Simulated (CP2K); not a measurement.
# AM1 run of CH6BNO2 (SMILES OBNCO)

Aim: the energy change on altering one bond length of CH6BNO2 at AM1, from 2 runs. 

The results are computed with CP2K 2026.2.

4 further runs of the same task are left out: 4 set aside as unsound or not needed.

### Step 1. Starting point

CH6BNO2: 11 atoms, total charge 0, spin state singlet. SMILES: `OBNCO`. Geometry: relaxed at PBE0-D4/def2-TZVP. This is a higher conformer, about 10 kJ/mol above the lowest found by a separate search.

Bond lengths: O1–B2 1.362 Å, B2–N3 1.416 Å, N3–C4 1.423 Å, C4–O5 1.424 Å, O1–H6 0.965 Å, B2–H7 1.197 Å, N3–H8 1.004 Å, C4–H9 1.100 Å, C4–H10 1.096 Å, O5–H11 0.962 Å. Some angles: O1–B2–N3 121.8°, B2–N3–C4 124.5°, N3–C4–O5 109.1°, O1–B2–H7 118.8°, N3–B2–H7 119.3°, B2–O1–H6 111.4°, B2–N3–H8 119.6°, C4–N3–H8 115.8°, N3–C4–H9 110.6°, N3–C4–H10 109.5°.

### Step 2. A single-point energy at AM1

Input file molecule.inp:

```
&GLOBAL
  PROJECT_NAME molecule
  RUN_TYPE ENERGY
  PRINT_LEVEL MEDIUM
&END GLOBAL

&FORCE_EVAL
  METHOD QUICKSTEP
  &DFT
    CHARGE 0
    MULTIPLICITY 1
    &QS
      METHOD AM1
      EPS_DEFAULT 1.0E-10
      &SE
        &COULOMB
          CUTOFF [angstrom] 50
          RC_RANGE [angstrom] 0
        &END COULOMB
        &EXCHANGE
          CUTOFF [angstrom] 50
          RC_RANGE [angstrom] 0
        &END EXCHANGE
      &END SE
    &END QS
    &POISSON
      PERIODIC NONE
      POISSON_SOLVER ANALYTIC
    &END POISSON
    &SCF
      SCF_GUESS ATOMIC
      EPS_SCF 1.0E-07
      MAX_SCF 100
      ADDED_MOS 4
      &DIAGONALIZATION
        ALGORITHM STANDARD
      &END DIAGONALIZATION
      &MIXING
        METHOD DIRECT_P_MIXING
        ALPHA 0.4
      &END MIXING
    &END SCF
    &PRINT
      &MOMENTS
        PERIODIC F
        REFERENCE COM
        MAX_MOMENT 1
      &END MOMENTS
      &MO ON
        ENERGIES T
        OCCUPATION_NUMBERS T
        NDIGITS 6
        &EACH
          QS_SCF 0
        &END EACH
        ADD_LAST NUMERIC
      &END MO
      &HIRSHFELD OFF
      &END HIRSHFELD
    &END PRINT
  &END DFT
  &SUBSYS
    &CELL
      ABC [angstrom] 17.9 19.8 20.8
      PERIODIC NONE
    &END CELL
    &COORD
      O     -0.365300     1.867300     0.524000
      B     -0.151000     0.776300     1.310700
      N      0.041300    -0.514500     0.761600
      C     -0.074500    -0.827100    -0.621300
      O      0.833500    -0.016400    -1.360600
      H     -0.145900     1.684700    -0.397300
      H     -0.135500     0.915900     2.499600
      H      0.344000    -1.265700     1.354800
      H     -1.095800    -0.629000    -0.978300
      H      0.142100    -1.890000    -0.774600
      H      0.672700    -0.158500    -2.298200
    &END COORD
    &TOPOLOGY
      &CENTER_COORDINATES
      &END CENTER_COORDINATES
    &END TOPOLOGY
  &END SUBSYS
&END FORCE_EVAL
```

Started as:

```bash
OMP_NUM_THREADS=1 cp2k.psmp -i molecule.inp > molecule.out 2>&1
```

Log:

```text
CP2K| version string:                                       CP2K version 2026.2
[...]
 GLOBAL| Method name                                                        CP2K
[...]
 GLOBAL| Run type                                                         ENERGY
[...]
                             - Atoms:                                         11
[...]
                             - Spherical basis functions:                     26
[...]
 Number of electrons:                                                         30
[...]
     1 P_Mix/Diag. 0.40E+00    0.0     0.79175790       -33.2611307178 -3.33E+01
[...]
    20 DIIS/Diag.  0.95E-07    0.0     0.00000010       -41.5561457660 -4.26E-14
  *** SCF run converged in    20 steps ***
  Core-core repulsion energy [eV]:                           2360.85512116638938
  Core Hamiltonian energy [eV]:                             -1841.92267969625254
  Two-electron integral energy [eV]:                        -3299.46535101610016
  Electronic energy [eV]:                                   -3491.65535520430240
  Total energy [eV]:                                        -1130.80023403791301
  Atomic reference energy [eV]:                              1124.43513029617543
  Heat of formation [kcal/mol]:                              -146.78279092091023
[...]
 SE_DIPOLE| Moment [Debye]          0.43968395       2.73592739       1.57746774
 SE_DIPOLE| Derivative [a.u.]       0.00000000       0.00000000       0.00000000
 ENERGY| Total FORCE_EVAL ( QS ) energy [hartree]            -41.556145766010303
[...]
```

Wall time 0.22 s (1 thread of Arm Neoverse V2, shared host).

### Step 3. The distorted shape at the same level

Input file gas.inp:

```
&GLOBAL
  PROJECT_NAME gas
  RUN_TYPE ENERGY
  PRINT_LEVEL MEDIUM
&END GLOBAL
&FORCE_EVAL
  METHOD Quickstep
  &DFT
    &QS
      METHOD AM1
      EPS_DEFAULT 1.0E-10
      &SE
        &COULOMB
          CUTOFF [angstrom] 50
          RC_RANGE [angstrom] 0
        &END COULOMB
        &EXCHANGE
          CUTOFF [angstrom] 50
          RC_RANGE [angstrom] 0
        &END EXCHANGE
      &END SE
    &END QS
    &POISSON
      PERIODIC NONE
      POISSON_SOLVER ANALYTIC
    &END POISSON
    &SCF
      SCF_GUESS ATOMIC
      EPS_SCF 1.0E-07
      MAX_SCF 100
      ADDED_MOS 4
      &DIAGONALIZATION
        ALGORITHM STANDARD
      &END DIAGONALIZATION
      &MIXING
        METHOD DIRECT_P_MIXING
        ALPHA 0.4
      &END MIXING
    &END SCF
    &PRINT
      &MOMENTS
        PERIODIC F
        REFERENCE COM
        MAX_MOMENT 1
      &END MOMENTS
      &MO ON
        ENERGIES T
        OCCUPATION_NUMBERS T
        NDIGITS 6
        &EACH
          QS_SCF 0
        &END EACH
        ADD_LAST NUMERIC
      &END MO
      &HIRSHFELD OFF
      &END HIRSHFELD
    &END PRINT
  &END DFT
  &SUBSYS
    &CELL
      ABC 17.9 19.9 21.5
      PERIODIC NONE
    &END CELL
    &COORD
      O     -0.307397     2.023607     1.215481
      B     -0.093097     0.932607     2.002181
      N      0.099203    -0.358193     1.453081
      C     -0.074500    -0.827100    -0.621300
      O      0.833500    -0.016400    -1.360600
      H     -0.087997     1.841007     0.294181
      H     -0.077597     1.072207     3.191081
      H      0.401903    -1.109393     2.046281
      H     -1.095800    -0.629000    -0.978300
      H      0.142100    -1.890000    -0.774600
      H      0.672700    -0.158500    -2.298200
    &END COORD
    &TOPOLOGY
      &CENTER_COORDINATES
      &END CENTER_COORDINATES
    &END TOPOLOGY
  &END SUBSYS
&END FORCE_EVAL
```

Started as:

```bash
OMP_NUM_THREADS=1 cp2k.psmp gas.inp > gas.out
```

Log:

```text
CP2K| version string:                                       CP2K version 2026.2
[...]
 GLOBAL| Method name                                                        CP2K
[...]
 GLOBAL| Run type                                                         ENERGY
[...]
                             - Atoms:                                         11
[...]
                             - Spherical basis functions:                     26
[...]
 Number of electrons:                                                         30
[...]
     1 P_Mix/Diag. 0.40E+00    0.0     0.77638763       -33.5069485953 -3.35E+01
[...]
    21 DIIS/Diag.  0.38E-07    0.0     0.00000009       -41.4083659091  4.26E-14
  *** SCF run converged in    21 steps ***
  Core-core repulsion energy [eV]:                           2163.85460332182447
  Core Hamiltonian energy [eV]:                             -1833.84822919782505
  Two-electron integral energy [eV]:                        -2913.57062749647866
  Electronic energy [eV]:                                   -3290.63354294606461
  Total energy [eV]:                                        -1126.77893962424014
  Atomic reference energy [eV]:                              1124.43513029617543
  Heat of formation [kcal/mol]:                               -54.04953140101745
[...]
 SE_DIPOLE| Moment [Debye]          0.45649881       3.05478171       2.88000111
 SE_DIPOLE| Derivative [a.u.]       0.00000000       0.00000000       0.00000000
 ENERGY| Total FORCE_EVAL ( QS ) energy [hartree]            -41.408365909062525
[...]
```

It took 0.22 s on 1 thread of Arm Neoverse V2, shared host.

### Step 4. Results

At AM1:

```
                                                         quantity            value
                                        first shape: total energy     -41.55615 Eh
                                       first shape: dipole moment           3.19 D
                                         first shape: HOMO energy        -10.19 eV
                                         first shape: LUMO energy          2.35 eV
                                       first shape: HOMO–LUMO gap         12.54 eV
                                   first shape: heat of formation  -146.8 kcal/mol
                                    distorted shape: total energy     -41.40837 Eh
                                   distorted shape: dipole moment           4.22 D
                                     distorted shape: HOMO energy         -9.69 eV
                                     distorted shape: LUMO energy         -0.78 eV
                                   distorted shape: HOMO–LUMO gap          8.91 eV
                               distorted shape: heat of formation   -54.0 kcal/mol
energy change with the N3–C4 bond stretched from 1.423 to 2.134 Å         4.021 eV
```

In words: With the N3–C4 bond stretched from 1.423 to 2.134 Å the energy rises by 4.02 eV (93 kcal/mol). The first shape isn't relaxed at this level, so the change isn't measured from a minimum.
